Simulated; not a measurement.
**Cl: candidate structures**

Which of 2 starting structures gives the lowest energy for Cl? Each is relaxed alike.

Computed with an electronic-structure code (DFT PBE, scalar-relativistic, plane waves, PAW, unless a step's input says otherwise).

### 1 The starting structure

It takes space group P6_3/mmc (No. 194, hexagonal). The conventional cell has a = 3.519 Å, b = 3.519 Å, c = 11.350 Å, α = 90.00°, β = 90.00°, γ = 120.00°. Cl (site symmetry -3m) is surrounded by 12 Cl at 3.49 to 3.52 Å. Cl (site symmetry -6m2) has 12 Cl at 3.49 to 3.52 Å as nearest neighbours.

Structure file:

```
CELL_PARAMETERS angstrom
3.51924 0.00000 0.00000
-1.75962 3.04776 0.00000
0.00000 0.00000 11.35026
ATOMIC_POSITIONS crystal
Cl 0.00000 0.00000 0.00000
Cl 0.00000 0.00000 0.50000
Cl 0.33333 0.66667 0.75000
Cl 0.66667 0.33333 0.25000
```

This is candidate A: dhcp type (P6_3/mmc, No. 194).

### 2 Quick check of gap, pressure and forces (candidate A)

input.yaml reads:

```yaml
crystal:
  lattice:
    - [3.519244884, 0.0, 0.0]
    - [-1.759622442, 3.0477554717, 0.0]
    - [0.0, 0.0, 11.3502593544]
  atoms:
    - { symbol: Cl, position: [0.0, 0.0, 0.0] }
    - { symbol: Cl, position: [0.0, 0.0, 0.5] }
    - { symbol: Cl, position: [0.3333333333, 0.6666666667, 0.75] }
    - { symbol: Cl, position: [0.6666666667, 0.3333333333, 0.25] }
basis:
  ecutwfc: 420
kpoints:
  mp_grid: { grid: [6, 6, 2] }
hamiltonian:
  xc: pbe
scf:
  occupations: { method: gaussian, width: 0.1 }
  lower_state_search: "off"
output:
  forces: true
  stress: true
  eigenvalues: true
```

The log of the run, shortened:

```text
Warning: RAYON_NUM_THREADS=1 ignored (pool sized by the plan → 1); use --threads N
[...]
Pseudopotentials: kind: paw
Pseudopotential: Cl, paw, valence charge 7, recommended cutoff 420 eV (normal), Cl.paw
Functional definition: PBE
[...]
Crystal: 4 atoms, lattice volume = 121.741 Å³
Basis set: ecut = 420 eV, 2359 PW (Γ), exchange–correlation on 48×48×160 points (8 copies of the dense FFT grid, shifted against one another)
Bands: 18, of which v1, the nominal top of the filled ones, is band 14 counted from 1 (13 counted from 0)
Symmetry: 24 space group operations
Space group: P63/mmc (ITA 194), of the structure as read, at distance tolerance 5.0e-5 Å
k-points: 14 of 72
[...]
Entropy (-TS):   -0.086191 eV (-21.548 meV/atom)
Fermi energy:    -0.742616 eV
[...]
--- Forces (eV/Å), atoms counted from 1 ---
  atom   1  Cl    -0.00000000    -0.00000000     0.00000000
  atom   2  Cl    -0.00000000    -0.00000000     0.00000000
  atom   3  Cl    -0.00000000     0.00000000     0.00000000
  atom   4  Cl     0.00000000     0.00000000     0.00000000
[...]
--- Stress (GPa, compression-positive) ---
       -3.750177       0.000000       0.000000
        0.000000      -3.750177       0.000000
        0.000000       0.000000      -4.205520
  P = ⅓ Tr σ = -3.9020 GPa (-39.020 kbar)
--- Band table (eV; the first three rows and the last of 14) ---
  k-point 0: bands = ["-14.2998", "-13.9868", "-13.9790", "-13.6256", "-3.1468", "-1.8812", "-1.8737", "-0.6722", "-0.6722", "-0.5186", "-0.5186", "-0.5108", "-0.5108", "-0.3487", "-0.3487", "-0.3135", "7.4029", "8.9725"]
[...]
```

Run time: 2.3 s. Hardware: 1 thread of an x86-64 CPU, shared host; peak memory 0.38 GiB.

The probe gives pressure -3.9 GPa, largest force 0.00 eV/Å, gap on this mesh none (metal). The gap decides the next run's mesh: 15×15×4 points.

### 3 Relaxing cell and atoms (candidate A)

Edit input.yaml of step 2 so:

```diff
@@ -13,3 +13,3 @@
 kpoints:
-  mp_grid: { grid: [6, 6, 2] }
+  mp_grid: { grid: [15, 15, 4] }
 hamiltonian:
@@ -18,3 +18,2 @@
   occupations: { method: gaussian, width: 0.1 }
-  lower_state_search: "off"
 output:
@@ -23 +22,6 @@
   eigenvalues: true
+relax:
+  adjacent_minimum: "off"
+  f_tol: 0.01
+  max_steps: 80
+  cell: { stress_tol: 0.05 }
```

The log of the run:

```text
Warning: RAYON_NUM_THREADS=1 ignored (pool sized by the plan → 1); use --threads N
Engine: dft, x86_64-unknown-linux-gnu
[... 3 set-up lines as earlier in the session ...]
  parameter kappa = 0.804
  parameter beta = 0.06672455060314922
  exchange = pbe_x(kappa = kappa, mu = beta*pi^2/3)
  correlation = pbe_c(beta = beta)
Crystal: 4 atoms, lattice volume = 121.741 Å³
Basis set: ecut = 420 eV, 2359 PW (Γ), exchange–correlation on 48×48×160 points (8 copies of the dense FFT grid, shifted against one another)
Bands: 18, of which v1, the nominal top of the filled ones, is band 14 counted from 1 (13 counted from 0)
[... 2 set-up lines as earlier in the session ...]
k-points: 81 of 900
Non-local potential: Cl, projectors of the file, l = 0: 2, l = 1: 2, l = 2: 2
PAW form: soft (Blöchl's): semilocal exchange-correlation on the pseudo side does not see the compensation charge
PAW one-centre angular grid: Cl, 110 points (default); XC on 64 Gauss nodes
Initial density: superposition of atomic densities (neutral atoms: chi_scale 0, normalization atom), corrected by the library's trained network
Initial wavefunctions: pseudopotential atomic-orbital guess
Functional: x = pbe(κ = 0.804, μ = 0.2195149727645171), c = pbe(β = 0.06672455060314922)
SCF iter   1: F=—  HF=-4313.652899 eV  |F-HF|=—  |Δ(HF+E_count)|=         —  Δρ=3.85e-4  dr2=1.63e-4  ethr=1.77e-3  ⟨swp⟩=5.9  Hψ=6790  notcnv=0
preconditioner: auto → LDOS  [metal: Δε(μ)=0.001 eV  Ē_g=9.435 eV  σ=0.100 eV  W_gap=0.01  n_scr=24 (ndim 8)  ℏωp=17.8 eV  f_vac=0.013  D(μ)=18.30/eV (n_scr^D=264)  β→1.0]
SCF iter   2: F=—  HF=-4313.652977 eV  |F-HF|=—  |Δ(HF+E_count)|=   7.85e-5  Δρ=3.32e-4  dr2=1.66e-4  ethr=5.81e-7  ⟨swp⟩=3.9  Hψ=4161  notcnv=0
SCF iter   3: F=—  HF=-4313.652954 eV  |F-HF|=—  |Δ(HF+E_count)|=   2.31e-5  Δρ=1.42e-4  dr2=4.39e-5  ethr=5.81e-7  ⟨swp⟩=2.2  Hψ=2577  notcnv=0
SCF iter   4: F=—  HF=-4313.652948 eV  |F-HF|=—  |Δ(HF+E_count)|=   5.62e-6  Δρ=1.24e-4  dr2=1.15e-5  ethr=1.57e-7  ⟨swp⟩=2.7  Hψ=2908  notcnv=0
SCF iter   5: F=—  HF=-4313.652947 eV  |F-HF|=—  |Δ(HF+E_count)|=   8.88e-7  Δρ=3.24e-5  dr2=1.37e-6  ethr=4.12e-8  ⟨swp⟩=1.7  Hψ=1944  notcnv=0
SCF iter   6: F=—  HF=-4313.652948 eV  |F-HF|=—  |Δ(HF+E_count)|=   1.51e-7  Δρ=9.67e-6  dr2=1.86e-7  ethr=4.90e-9  ⟨swp⟩=1.0  Hψ=1458  notcnv=0
SCF iter   7: F=-4313.652948 eV  HF=-4313.652948 eV  |F-HF|=5.67e-9  |Δ(HF+E_count)|=   9.41e-9  Δρ=2.69e-6  dr2=9.69e-9  ethr=3.57e-10  ⟨swp⟩=4.6  Hψ=4890  notcnv=0
SCF 1 converged in 7 iterations: F = -4313.652948 eV  dr2 = 9.69e-9
relax step   1: F+E_penalty+E_count = -4313.65294758 eV  Δ(F+E_penalty+E_count) = +0.000e0 eV  max|allowed force component| = 5.782e-18 eV/Å  Δτ_max = 0.0000 Å  P = -3.852 GPa  Ω = 121.741 Å³  (7 SCF iters, dr2 threshold 1.00e-7 eV, accepted)
Crystal: 4 atoms, lattice volume = 109.655 Å³
Basis set: ecut = 420 eV, 2137 PW (Γ), exchange–correlation on 48×48×160 points (8 copies of the dense FFT grid, shifted against one another)
Initial density: handed on by an earlier stage of this run
Initial wavefunctions: those handed on with the density
iter 1 solved again at ethr=5.42e-6 eV; its pass at ethr=3.10e-3 eV (dr2=1.52e-3 eV) is discarded
SCF iter   1: F=—  HF=-4313.943139 eV  |F-HF|=—  |Δ(HF+E_count)|=         —  Δρ=1.37e-3  dr2=1.27e-3  ethr=5.42e-6  ⟨swp⟩=2.2  Hψ=10055  notcnv=0
preconditioner: auto → Kerker (q_TF=auto, 2.173 Å⁻¹)  [metal: Δε(μ)=0.003 eV  Ē_g=9.668 eV  σ=0.100 eV  W_gap=0.02  n_scr=12 (ndim 8)  ℏωp=18.8 eV  f_vac=0.002  D(μ)=15.66/eV (n_scr^D=250)]
SCF iter   2: F=—  HF=-4313.942964 eV  |F-HF|=—  |Δ(HF+E_count)|=   1.75e-4  Δρ=3.51e-4  dr2=1.30e-4  ethr=4.52e-6  ⟨swp⟩=1.0  Hψ=1458  notcnv=0
SCF iter   3: F=—  HF=-4313.942974 eV  |F-HF|=—  |Δ(HF+E_count)|=   9.67e-6  Δρ=1.04e-4  dr2=1.23e-5  ethr=4.64e-7  ⟨swp⟩=1.7  Hψ=2246  notcnv=0
SCF iter   4: F=—  HF=-4313.942986 eV  |F-HF|=—  |Δ(HF+E_count)|=   1.22e-5  Δρ=2.44e-5  dr2=4.72e-7  ethr=4.40e-8  ⟨swp⟩=2.6  Hψ=2586  notcnv=0
iter 5 did not close the SCF: its close was put off for the readings that it lacked (scf_convergence_deferred on its scf_iter line)
SCF iter   5: F=-4313.942986 eV  HF=-4313.942986 eV  |F-HF|=5.05e-8  |Δ(HF+E_count)|=   1.85e-7  Δρ=5.59e-6  dr2=2.57e-8  ethr=1.69e-9  ⟨swp⟩=2.9  Hψ=2587  notcnv=0
SCF iter   6: F=-4313.942986 eV  HF=-4313.942986 eV  |F-HF|=1.89e-10  |Δ(HF+E_count)|=   5.56e-8  Δρ=2.09e-6  dr2=5.13e-9  ethr=9.16e-11  ⟨swp⟩=2.0  Hψ=4678  notcnv=0
SCF 2 converged in 6 iterations: F = -4313.942986 eV  dr2 = 5.13e-9
relax step   2: F+E_penalty+E_count = -4313.94298641 eV  Δ(F+E_penalty+E_count) = -2.900e-1 eV  max|allowed force component| = 9.252e-18 eV/Å  Δτ_max = 0.0000 Å  P = -3.686 GPa  Ω = 109.655 Å³  energy of the carried Pulay correction = +5.943e-5 eV  (6 SCF iters, dr2 threshold 4.00e-7 eV, accepted)
Crystal: 4 atoms, lattice volume = 96.873 Å³
Basis set: ecut = 420 eV, 1919 PW (Γ), exchange–correlation on 48×48×160 points (8 copies of the dense FFT grid, shifted against one another)
iter 1 solved again at ethr=2.78e-5 eV; its pass at ethr=3.10e-3 eV (dr2=7.79e-3 eV) is discarded
SCF iter   1: F=—  HF=-4314.215540 eV  |F-HF|=—  |Δ(HF+E_count)|=         —  Δρ=3.51e-3  dr2=6.67e-3  ethr=2.78e-5  ⟨swp⟩=1.9  Hψ=9845  notcnv=0
preconditioner: auto → Kerker (q_TF=auto, 2.218 Å⁻¹)  [metal: Δε(μ)=0.003 eV  Ē_g=9.917 eV  σ=0.100 eV  W_gap=0.01  n_scr=12 (ndim 8)  ℏωp=20.0 eV  f_vac=0.000  D(μ)=12.88/eV (n_scr^D=214)]
SCF iter   2: F=—  HF=-4314.214157 eV  |F-HF|=—  |Δ(HF+E_count)|=   1.38e-3  Δρ=9.91e-4  dr2=6.51e-4  ethr=2.38e-5  ⟨swp⟩=1.0  Hψ=1458  notcnv=0
SCF iter   3: F=—  HF=-4314.214021 eV  |F-HF|=—  |Δ(HF+E_count)|=   1.36e-4  Δρ=1.62e-4  dr2=2.60e-5  ethr=2.33e-6  ⟨swp⟩=1.0  Hψ=1482  notcnv=0
SCF iter   4: F=—  HF=-4314.214044 eV  |F-HF|=—  |Δ(HF+E_count)|=   2.32e-5  Δρ=1.02e-4  dr2=5.99e-6  ethr=9.30e-8  ⟨swp⟩=2.0  Hψ=2588  notcnv=0
SCF iter   5: F=—  HF=-4314.214043 eV  |F-HF|=—  |Δ(HF+E_count)|=   8.68e-7  Δρ=3.34e-5  dr2=6.62e-7  ethr=2.14e-8  ⟨swp⟩=2.0  Hψ=2326  notcnv=0
SCF iter   6: F=-4314.214044 eV  HF=-4314.214044 eV  |F-HF|=1.22e-8  |Δ(HF+E_count)|=   2.92e-7  Δρ=4.39e-6  dr2=1.57e-8  ethr=1.43e-9  ⟨swp⟩=5.2  Hψ=6443  notcnv=0
SCF 3 converged in 6 iterations: F = -4314.214044 eV  dr2 = 1.57e-8
relax step   3: F+E_penalty+E_count = -4314.21404365 eV  Δ(F+E_penalty+E_count) = -2.711e-1 eV  max|allowed force component| = 9.252e-18 eV/Å  Δτ_max = 0.0000 Å  P = -2.599 GPa  Ω = 96.873 Å³  energy of the carried Pulay correction = +1.294e-4 eV  (6 SCF iters, dr2 threshold 4.00e-7 eV, accepted)
[... from here on, the SCF cycles and remarks between the steps are left out ...]
relax step   4: F+E_penalty+E_count = -4314.36970993 eV  Δ(F+E_penalty+E_count) = -1.557e-1 eV  max|allowed force component| = 1.966e-17 eV/Å  Δτ_max = 0.0000 Å  P = -0.933 GPa  Ω = 88.665 Å³  energy of the carried Pulay correction = +1.785e-4 eV  (6 SCF iters, dr2 threshold 4.00e-7 eV, accepted)
relax step   5: F+E_penalty+E_count = -4314.54636189 eV  Δ(F+E_penalty+E_count) = -1.767e-1 eV  max|allowed force component| = 4.626e-18 eV/Å  Δτ_max = 0.0000 Å  P = +0.322 GPa  Ω = 84.772 Å³  energy of the carried Pulay correction = +2.026e-4 eV  (6 SCF iters, dr2 threshold 4.00e-7 eV, accepted)
relax step   6: F+E_penalty+E_count = -4314.74005663 eV  Δ(F+E_penalty+E_count) = -1.937e-1 eV  max|allowed force component| = 1.634e-17 eV/Å  Δτ_max = 0.0000 Å  P = +2.006 GPa  Ω = 81.824 Å³  energy of the carried Pulay correction = +2.212e-4 eV  (6 SCF iters, dr2 threshold 4.00e-7 eV, accepted)
relax step   7: F+E_penalty+E_count = -4314.97405164 eV  Δ(F+E_penalty+E_count) = -2.340e-1 eV  max|allowed force component| = 1.446e-17 eV/Å  Δτ_max = 0.0000 Å  P = +2.578 GPa  Ω = 82.821 Å³  energy of the carried Pulay correction = +2.134e-4 eV  (6 SCF iters, dr2 threshold 4.00e-7 eV, accepted)
relax step   8: F+E_penalty+E_count = -4315.12651767 eV  Δ(F+E_penalty+E_count) = -1.525e-1 eV  max|allowed force component| = 4.915e-18 eV/Å  Δτ_max = 0.0000 Å  P = +1.492 GPa  Ω = 87.364 Å³  energy of the carried Pulay correction = +1.827e-4 eV  (6 SCF iters, dr2 threshold 4.00e-7 eV, accepted)
relax step   9: F+E_penalty+E_count = -4315.16677868 eV  Δ(F+E_penalty+E_count) = -4.026e-2 eV  max|allowed force component| = 1.850e-17 eV/Å  Δτ_max = 0.0000 Å  P = -0.039 GPa  Ω = 92.413 Å³  energy of the carried Pulay correction = +1.506e-4 eV  (6 SCF iters, dr2 threshold 4.00e-7 eV, accepted)
relax step  10: F+E_penalty+E_count = -4315.16999928 eV  Δ(F+E_penalty+E_count) = -3.221e-3 eV  max|allowed force component| = 5.551e-17 eV/Å  Δτ_max = 0.0000 Å  P = +0.022 GPa  Ω = 93.018 Å³  energy of the carried Pulay correction = +1.466e-4 eV  (6 SCF iters, dr2 threshold 4.00e-7 eV, accepted)
relax step  11: F+E_penalty+E_count = -4315.17005054 eV  Δ(F+E_penalty+E_count) = -5.127e-5 eV  max|allowed force component| = 3.701e-17 eV/Å  Δτ_max = 0.0000 Å  P = -0.001 GPa  Ω = 92.998 Å³  energy of the carried Pulay correction = +1.468e-4 eV  (4 SCF iters, dr2 threshold 1.48e-8 eV, accepted)
Basis set: ecut = 420 eV, 1825 PW (Γ), exchange–correlation on 54×54×108 points (8 copies of the dense FFT grid, shifted against one another)
Initial wavefunctions: pseudopotential atomic-orbital guess (no wavefunctions were taken with the density)
iter 1 solved again at ethr=1.35e-7 eV; its pass at ethr=3.10e-3 eV (dr2=3.78e-5 eV) is discarded
SCF iter   1: F=—  HF=-4315.170354 eV  |F-HF|=—  |Δ(HF+E_count)|=         —  Δρ=8.64e-5  dr2=7.17e-7  ethr=1.35e-7  ⟨swp⟩=3.6  Hψ=12040  notcnv=0
preconditioner: auto → LDOS  [metal: Δε(μ)=0.002 eV  Ē_g=10.111 eV  σ=0.100 eV  W_gap=0.01  n_scr=22 (ndim 8)  ℏωp=20.4 eV  f_vac=0.014  D(μ)=5.57/eV (n_scr^D=48)  β→1.0]
SCF iter   2: F=—  HF=-4315.170368 eV  |F-HF|=—  |Δ(HF+E_count)|=   1.45e-5  Δρ=5.14e-6  dr2=1.28e-8  ethr=2.56e-9  ⟨swp⟩=2.0  Hψ=2609  notcnv=0
SCF iter   3: F=—  HF=-4315.170368 eV  |F-HF|=—  |Δ(HF+E_count)|=   4.14e-9  Δρ=1.66e-6  dr2=2.24e-9  ethr=4.58e-11  ⟨swp⟩=2.0  Hψ=2599  notcnv=0
SCF iter   4: F=—  HF=-4315.170368 eV  |F-HF|=—  |Δ(HF+E_count)|=  2.51e-10  Δρ=6.28e-7  dr2=5.83e-10  ethr=7.99e-12  ⟨swp⟩=1.0  Hψ=1458  notcnv=0
SCF iter   5: F=—  HF=-4315.170368 eV  |F-HF|=—  |Δ(HF+E_count)|=  4.73e-11  Δρ=3.83e-7  dr2=2.07e-10  ethr=2.08e-12  ⟨swp⟩=1.0  Hψ=1458  notcnv=0
SCF iter   6: F=-4315.170368 eV  HF=-4315.170368 eV  |F-HF|=7.28e-12  |Δ(HF+E_count)|=  4.00e-11  Δρ=6.22e-8  dr2=6.62e-12  ethr=1.00e-12  ⟨swp⟩=3.0  Hψ=5240  notcnv=0
SCF 12 converged in 6 iterations: F = -4315.170368 eV  dr2 = 6.62e-12
relax step  12: F+E_penalty+E_count = -4315.17036841 eV  Δ(F+E_penalty+E_count) = -3.179e-4 eV  max|allowed force component| = 3.701e-17 eV/Å  Δτ_max = 0.0000 Å  P = +0.010 GPa  Ω = 92.998 Å³  stress off target by 1.58e-2 GPa  SCF on the basis re-selected at this cell (its energy is not comparable with the rows above)  (6 SCF iters)
basis re-selected at this cell: Δ(F+E_penalty+E_count) = -3.179e-4 eV, ΔP = +0.011 GPa vs the last step (what re-selecting the basis moved, of the pressure what is left beyond the Pulay correction that the steps carried, after the strain that the cell walked since its last selection, with what the two solves' SCF thresholds leave and, on support functions, any second-order correction that the steps lacked; it is no measure of the basis error at this ecutwfc). The dense FFT grid was sized anew with the basis: this SCF ran on 27×27×54 points, the steps before it on 24×24×80, so part of this shift can come from that change (see relax.cell in the input reference). This SCF's stress stands 1.58e-2 GPa from its target on what of the cell is left free (relax.cell.stress_tol is 5.00e-2 GPa) and its largest allowed force component is 3.70e-17 eV/Å (relax.f_tol is 1.00e-2 eV/Å): within both
SCF converged after 6 iterations
Free energy (F): -4315.170368 eV
Harris-Foulkes:  -4315.170368 eV  (|F-HF|=7.28e-12)
Internal energy: -4315.142538 eV  (E = F + TS)
E sigma→0 (E₀):  -4315.156453 eV
Entropy (-TS):   -0.027830 eV (-6.958 meV/atom)
Fermi energy:    2.646715 eV
--- Per-component energies (eV) ---
  E_band       = -84.412377
  E_kinetic    = 632.898815
  E_local      = -835.259990  (includes V_loc(G=0)·N_el)
  E_nonlocal   = 114.751418
  E_hartree    = 233.500168
  E_xc         = -421.785231
  E_vxc        = -479.126481  (∫ρ·V_xc dr)
  E_paw        = -2634.593588  (= ΣΔE_a)
  E_vpaw       = 15.323152  (= ΣTr[D̂ρ^β])
  E_aug_tail   = 0.000377  (compensation charges beyond the density's cutoff)
  E_ewald      = -1404.654507
  E_smearing   = -0.027830  (= −TS)
  E_closure    = 0.000000  (closes the sum)
  Σ components = -4315.170368   (vs F -4315.170368, Δ=0.00e0)
--- Forces (eV/Å), atoms counted from 1 ---
  atom   1  Cl     0.00000000     0.00000000     0.00000000
  atom   2  Cl     0.00000000     0.00000000    -0.00000000
  atom   3  Cl     0.00000000    -0.00000000     0.00000000
  atom   4  Cl    -0.00000000     0.00000000     0.00000000
  max |Σ_I F_I| component: 4.63e-18 eV/Å
--- Stress (GPa, compression-positive) ---
        0.015790       0.000000       0.000000
       -0.000000       0.015790       0.000000
        0.000000       0.000000      -0.002070
  P = ⅓ Tr σ = 0.0098 GPa (0.098 kbar)
--- Band table (eV; the first three rows and the last of 81) ---
  k-point 0: bands = ["-13.0013", "-11.7462", "-11.6668", "-10.0692", "-0.9982", "0.2565", "0.2565", "0.5635", "0.6873", "1.1209", "1.1209", "1.2942", "1.2942", "2.3771", "2.3771", "3.1401", "10.2855", "10.9639"]
  k-point 1: bands = ["-12.9112", "-12.2338", "-11.1310", "-10.2115", "-0.8880", "-0.0519", "0.3240", "0.3240", "0.8191", "0.8191", "1.4123", "1.6252", "1.6252", "2.2746", "2.2746", "2.8728", "10.5822", "11.2751"]
  k-point 2: bands = ["-12.6479", "-12.6479", "-10.5978", "-10.5978", "-0.5653", "-0.5653", "0.5191", "0.5191", "0.5191", "0.5191", "1.9995", "1.9995", "1.9995", "1.9995", "2.2151", "2.2151", "11.3697", "11.3697"]
  k-point 80: bands = ["-11.4564", "-11.4564", "-11.3986", "-11.3986", "-1.6776", "-1.6776", "-1.0240", "-1.0240", "0.3686", "0.3686", "0.4489", "0.4489", "2.6193", "2.6193", "3.1703", "3.1703", "12.4675", "12.4675"]
--- Relaxed structure (11 steps of the walk, 11 accepted, 1 SCFs on fresh bases) ---
  F+E_penalty+E_count = -4315.17036841 eV   max|allowed force component| = 3.701e-17 eV/Å   (the final SCF, on the basis selected at the relaxed cell)
  cell:  # Å, volume = 92.9982 Å³
    - [3.7768952847173582, 0.0, 0.0]
    - [-1.8884476423586791, 3.270887263998892, 0.0]
    - [0.0, 0.0, 7.527907153974964]
  atoms:
    - { symbol: Cl, position: [-3.7570169974189787e-34, -3.51792079112915e-34, -1.6018117934609199e-37] }
    - { symbol: Cl, position: [-1.0584015146879412e-34, -1.1762057703003432e-34, 0.5] }
    - { symbol: Cl, position: [0.3333333333333333, 0.6666666666666667, 0.75] }
    - { symbol: Cl, position: [0.6666666666666667, 0.33333333333333326, 0.25] }
```

Wall time 95 s (1 thread of an x86-64 CPU, shared host); peak memory 0.49 GiB.

The steps of the relaxation:

| step | energy from step 1 (eV/cell) | largest force component (eV/Å) | pressure (GPa) | volume (Å³) |
| --- | --- | --- | --- | --- |
| 1 | 0.0000 | 0.0000 | -3.85 | 121.74 |
| 2 | -0.2900 | 0.0000 | -3.69 | 109.65 |
| 3 | -0.5611 | 0.0000 | -2.60 | 96.87 |
| 4 | -0.7168 | 0.0000 | -0.93 | 88.66 |
| 5 | -0.8934 | 0.0000 | 0.32 | 84.77 |
| 6 | -1.0871 | 0.0000 | 2.01 | 81.82 |
| 7 | -1.3211 | 0.0000 | 2.58 | 82.82 |
| 8 | -1.4736 | 0.0000 | 1.49 | 87.36 |
| 9 | -1.5138 | 0.0000 | -0.04 | 92.41 |
| 10 | -1.5171 | 0.0000 | 0.02 | 93.02 |
| 11 | -1.5171 | 0.0000 | 0.00 | 93.00 |
| 12 | -1.5174 | 0.0000 | 0.01 | 93.00 |

Step 1 is the start. Step 12 repeats the geometry before it on a plane-wave basis chosen anew for that cell, so its energy need not be comparable with the rows above.

|  | before | after | change |
| --- | --- | --- | --- |
| a (Å) | 3.519 | 3.777 | +7.3 % |
| b (Å) | 3.519 | 3.777 | +7.3 % |
| c (Å) | 11.350 | 7.528 | -33.7 % |
| volume (Å³/atom) | 30.44 | 23.25 | -23.6 % |
| shortest distance (Å) | 3.490 | 2.880 | -17.5 % |
| space group (0.01 Å) | P6_3/mmc | P6_3/mmc | same |

Forces and stress were held to the start's 24 operations: a distortion of lower symmetry was not tested.

### 4 Relaxation repeated (candidate A)

Edit input.yaml of step 3 so:

```diff
@@ -2,5 +2,5 @@
   lattice:
-    - [3.519244884, 0.0, 0.0]
-    - [-1.759622442, 3.0477554717, 0.0]
-    - [0.0, 0.0, 11.3502593544]
+    - [3.7768952847, 0.0, 0.0]
+    - [-1.8884476424, 3.270887264, 0.0]
+    - [0.0, 0.0, 7.527907154]
   atoms:
@@ -13,3 +13,3 @@
 kpoints:
-  mp_grid: { grid: [15, 15, 4] }
+  mp_grid: { grid: [15, 15, 6] }
 hamiltonian:
```

The log of the run, shortened:

```text
Warning: RAYON_NUM_THREADS=1 ignored (pool sized by the plan → 1); use --threads N
[...]
[... 3 set-up lines as earlier in the session ...]
[...]
Crystal: 4 atoms, lattice volume = 92.998 Å³
Basis set: ecut = 420 eV, 1825 PW (Γ), exchange–correlation on 54×54×108 points (8 copies of the dense FFT grid, shifted against one another)
[...]
  F+E_penalty+E_count = -4315.17215349 eV   max|allowed force component| = 2.776e-17 eV/Å   (the final SCF, on the basis selected at the relaxed cell)
  cell:  # Å, volume = 92.9982 Å³
    - [3.7768952847093185, 2.886747239442191e-11, 0.0]
    - [-1.8884476423796595, 3.2708872639774964, 0.0]
    - [0.0, 0.0, 7.527907154]
  atoms:
    - { symbol: Cl, position: [0.0, 0.0, 0.0] }
    - { symbol: Cl, position: [0.0, 0.0, 0.5] }
    - { symbol: Cl, position: [0.33333333333333337, 0.6666666666666667, 0.75] }
    - { symbol: Cl, position: [0.6666666666666669, 0.3333333333333333, 0.25] }
```

Run time: 18 s. Hardware: 1 thread of an x86-64 CPU, shared host; peak memory 0.5 GiB.

The steps of the relaxation:

```
step  energy from step 1 (eV/cell)  largest force component (eV/Å)  pressure (GPa)  volume (Å³)
   1                        0.0000                          0.0000            0.00        93.00
   2                        0.0000                          0.0000            0.00        93.00
```

Step 1 is the start. Step 2 repeats the geometry before it on a plane-wave basis chosen anew for that cell, so its energy need not be comparable with the rows above.

|  | before | after | change |
| --- | --- | --- | --- |
| a (Å) | 3.777 | 3.777 | 0.0 % |
| b (Å) | 3.777 | 3.777 | 0.0 % |
| c (Å) | 7.528 | 7.528 | 0.0 % |
| volume (Å³/atom) | 23.25 | 23.25 | 0.0 % |
| shortest distance (Å) | 2.880 | 2.880 | 0.0 % |
| space group (0.01 Å) | P6_3/mmc | P6_3/mmc | same |

Forces and stress were held to the start's 24 operations: a distortion of lower symmetry was not tested.

### 5 Candidate B: lonsdaleite type (P6_3/mmc, No. 194)

It takes space group P6_3/mmc (No. 194, hexagonal). The conventional cell has a = 4.327 Å, b = 4.327 Å, c = 7.139 Å, α = 90.00°, β = 90.00°, γ = 120.00°. Around Cl (site symmetry 3m) lie 4 Cl at 2.65 to 2.68 Å.

```
CELL_PARAMETERS angstrom
4.32687 0.00000 0.00000
-2.16344 3.74718 0.00000
0.00000 0.00000 7.13934
ATOMIC_POSITIONS crystal
Cl 0.33333 0.66667 0.43750
Cl 0.66667 0.33333 0.93750
Cl 0.66667 0.33333 0.56250
Cl 0.33333 0.66667 0.06250
```

(Continued in part 2 of 2.)
